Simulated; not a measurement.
# singlet MgBr+ at 3 levels

We compute a comparison of 3 runs (B3LYP/STO-3G, r2SCAN0/STO-3G, wB97X/STO-3G) of singlet MgBr+. 

The results are computed with an electronic-structure code.

44 further runs of the same task are left out: 10 that didn't finish, 34 set aside as unsound or not needed.

## 1. The structure to begin with

The species is MgBr+ (2 atoms), meant as a singlet with charge +1. As SMILES of the parent species, `[Mg][Br]`. The coordinates come from a PBE0-D4/def2-TZVP relaxation. That shape belongs to the parent species and isn't relaxed for this state.

Bond lengths: Mg1–Br2 2.369 Å.

## 2. The energy at B3LYP/STO-3G (run 1)

File molecule.yaml:

```yaml
crystal:
  periodic: [false, false, false]
  atoms:
    - {symbol: Mg, position_ang: [-0.994600, 0.306400, -0.519100]}
    - {symbol: Br, position_ang: [1.024100, -0.366500, 0.523200]}
basis:
  gaussian: {orbitals: STO-3G}
hamiltonian: {xc: {name: B3LYP}}
total_charge: 1
accuracy: high
```

On the command line:

```console
dft run molecule.yaml --threads 1 --pin off --max-ram 2610MiB --events-out events.jsonl --progress --plain --runs-dir runs
```

The log of the run:

```text
Warning: RAYON_NUM_THREADS=1 ignored (pool sized by the plan → 1); use --threads N
Functional definition: B3LYP
  name "B3LYP"
  parameter a0 = 0.2
  parameter ax = 0.72
  parameter ac = 0.81
  exchange = (1 - a0 - ax)*slater_x + ax*b88_x + a0*exact_x
  correlation = (1 - ac)*vwn_rpa_c + ac*lyp_c
360 factors; integrals over basis functions are off by at most 6.0e-9 eV
mean field evaluation 1: about -74647.9124 eV, gradient 2.5e1 eV
mean field evaluation 2: about -74613.1331 eV, gradient 8.2e1 eV
mean field evaluation 4: about -74652.0793 eV, gradient 3.1e0 eV
mean field evaluation 8: about -74652.1705 eV, gradient 1.4e-1 eV
mean field evaluation 16: about -74652.1707 eV, gradient 2.4e-7 eV
mean field -74652.17065507 eV, -2743.4166705152 hartree, gradient 4.6e-9 eV, S^2 0.000000; 0 other end points of the search recorded, 0 dependent functions left out
reference -74652.17067813 eV, -2743.4166713627 hartree; 23, 23 occupied and 4, 4 virtual orbitals, 360 factors
Total energy: -74652.17067813 eV, -2743.4166713627 hartree
```

Run time: 1.3 s. Hardware: 1 thread of Arm Neoverse V1, shared host; peak memory 0.093 GiB.

## 3. The energy at r2SCAN0/STO-3G (run 2)

File molecule.yaml:

```yaml
basis:
  gaussian: {orbitals: STO-3G}
crystal:
  periodic: [false, false, false]
  atoms:
    - {symbol: Mg, position_ang: [-0.994600, 0.306400, -0.519100]}
    - {symbol: Br, position_ang: [1.024100, -0.366500, 0.523200]}
hamiltonian: {xc: {name: r2SCAN0}}
total_charge: 1
magnetization: {spin_polarized: false}
accuracy: high
```

On the command line:

```console
dft run molecule.yaml --threads 1 --pin off --max-ram 2610MiB --events-out events.jsonl --progress --plain --runs-dir runs
```

The log of the run:

```text
Warning: RAYON_NUM_THREADS=1 ignored (pool sized by the plan → 1); use --threads N
Functional definition: r2SCAN0
  name "r2SCAN0"
  parameter a = 0.25
  parameter k0 = 0.174
  parameter k1 = 0.065
  parameter a1 = 4.9479
  exchange = (1 - a)*r2scan_x(k0 = k0, k1 = k1, a1 = a1) + a*exact_x
  correlation = r2scan_c
360 factors; integrals over basis functions are off by at most 6.0e-9 eV
mean field evaluation 1: about -74652.6840 eV, gradient 2.4e1 eV
mean field evaluation 2: about -74628.8975 eV, gradient 5.5e1 eV
mean field evaluation 4: about -74656.1028 eV, gradient 1.7e0 eV
mean field evaluation 8: about -74656.1504 eV, gradient 1.8e-1 eV
mean field evaluation 16: about -74656.1506 eV, gradient 8.0e-8 eV
mean field -74656.15063084 eV, -2743.5629319270 hartree, gradient 8.3e-8 eV, S^2 0.000000; 0 other end points of the search recorded, 0 dependent functions left out
reference -74656.15063107 eV, -2743.5629319355 hartree; 23, 23 occupied and 4, 4 virtual orbitals, 360 factors
Total energy: -74656.15063107 eV, -2743.5629319355 hartree
```

Run time: 3.3 s. Hardware: 1 thread of Arm Neoverse V1, shared host; peak memory 0.14 GiB.

## 4. The energy at wB97X/STO-3G (run 3)

File molecule.yaml:

```yaml
crystal:
  periodic: [false, false, false]
  atoms:
    - {symbol: Mg, position_ang: [-0.994600, 0.306400, -0.519100]}
    - {symbol: Br, position_ang: [1.024100, -0.366500, 0.523200]}
basis:
  gaussian:
    orbitals: STO-3G
total_charge: 1
hamiltonian:
  xc: {name: wB97X}
accuracy: high
```

On the command line:

```console
dft run molecule.yaml --threads 1 --pin off --max-ram 2610MiB --events-out events.jsonl --progress --plain --runs-dir runs
```

The log of the run:

```text
Warning: RAYON_NUM_THREADS=1 ignored (pool sized by the plan → 1); use --threads N
Functional definition: wB97X
  name "wB97X"
  parameter omega = 0.3/bohr
  parameter cx = 0.157706
  parameter cx1 = 0.726479
  parameter cx2 = 1.04760
  parameter cx3 = -5.70635
  parameter cx4 = 13.2794
  parameter css1 = -4.33879
  parameter css2 = 18.2308
  parameter css3 = -31.7430
  parameter css4 = 17.2901
  parameter cos1 = 2.37031
  parameter cos2 = -11.3995
  parameter cos3 = 6.58405
  parameter cos4 = -3.78132
  exchange = spin_sum(e_x_unif_sr(omega)*poly(b97_u_x, 1 - cx, cx1, cx2, cx3, cx4)) + cx*exact_x_sr(omega)
      + exact_x_lr(omega)
  correlation = spin_sum(e_c_pw_same_spin*poly(b97_u_same, 1, css1, css2, css3, css4))
      + integral(e_c_pw_opposite_spin*poly(b97_u_opposite, 1, cos1, cos2, cos3, cos4))
360 factors; integrals over basis functions are off by at most 6.0e-9 eV
107 factors; integrals over basis functions are off by at most 9.6e-10 eV
mean field evaluation 1: about -74651.1314 eV, gradient 2.4e1 eV
mean field evaluation 2: about -74653.7492 eV, gradient 1.0e1 eV
mean field evaluation 4: about -74654.0114 eV, gradient 1.5e-1 eV
mean field evaluation 8: about -74654.0269 eV, gradient 5.3e-3 eV
mean field evaluation 16: about -74654.0269 eV, gradient 3.3e-8 eV
mean field -74654.02686612 eV, -2743.4848850132 hartree, gradient 2.3e-8 eV, S^2 0.000000; 0 other end points of the search recorded, 0 dependent functions left out
reference -74654.02686484 eV, -2743.4848849659 hartree; 23, 23 occupied and 4, 4 virtual orbitals, 360 factors
Total energy: -74654.02686484 eV, -2743.4848849659 hartree
```

Run time: 6 s. Hardware: 1 thread of Arm Neoverse V1, shared host; peak memory 0.24 GiB.

## 5. Overview of the runs

```tsv
run	level	energy (Eh)	wall time
1	B3LYP/STO-3G	-2743.416671	1.3 s
2	r2SCAN0/STO-3G	-2743.562932	3.3 s
3	wB97X/STO-3G	-2743.484885	6 s
```

## 6. Outcome

| quantity | value |
| --- | --- |
| run 3: total energy | -2743.48488 Eh |

**Reading.** Totals of different functionals can't be ranked against each other. In runs 1, 2, 3 the basis is minimal, so the values are rough. All runs together took 11 s, the longest 6 s.
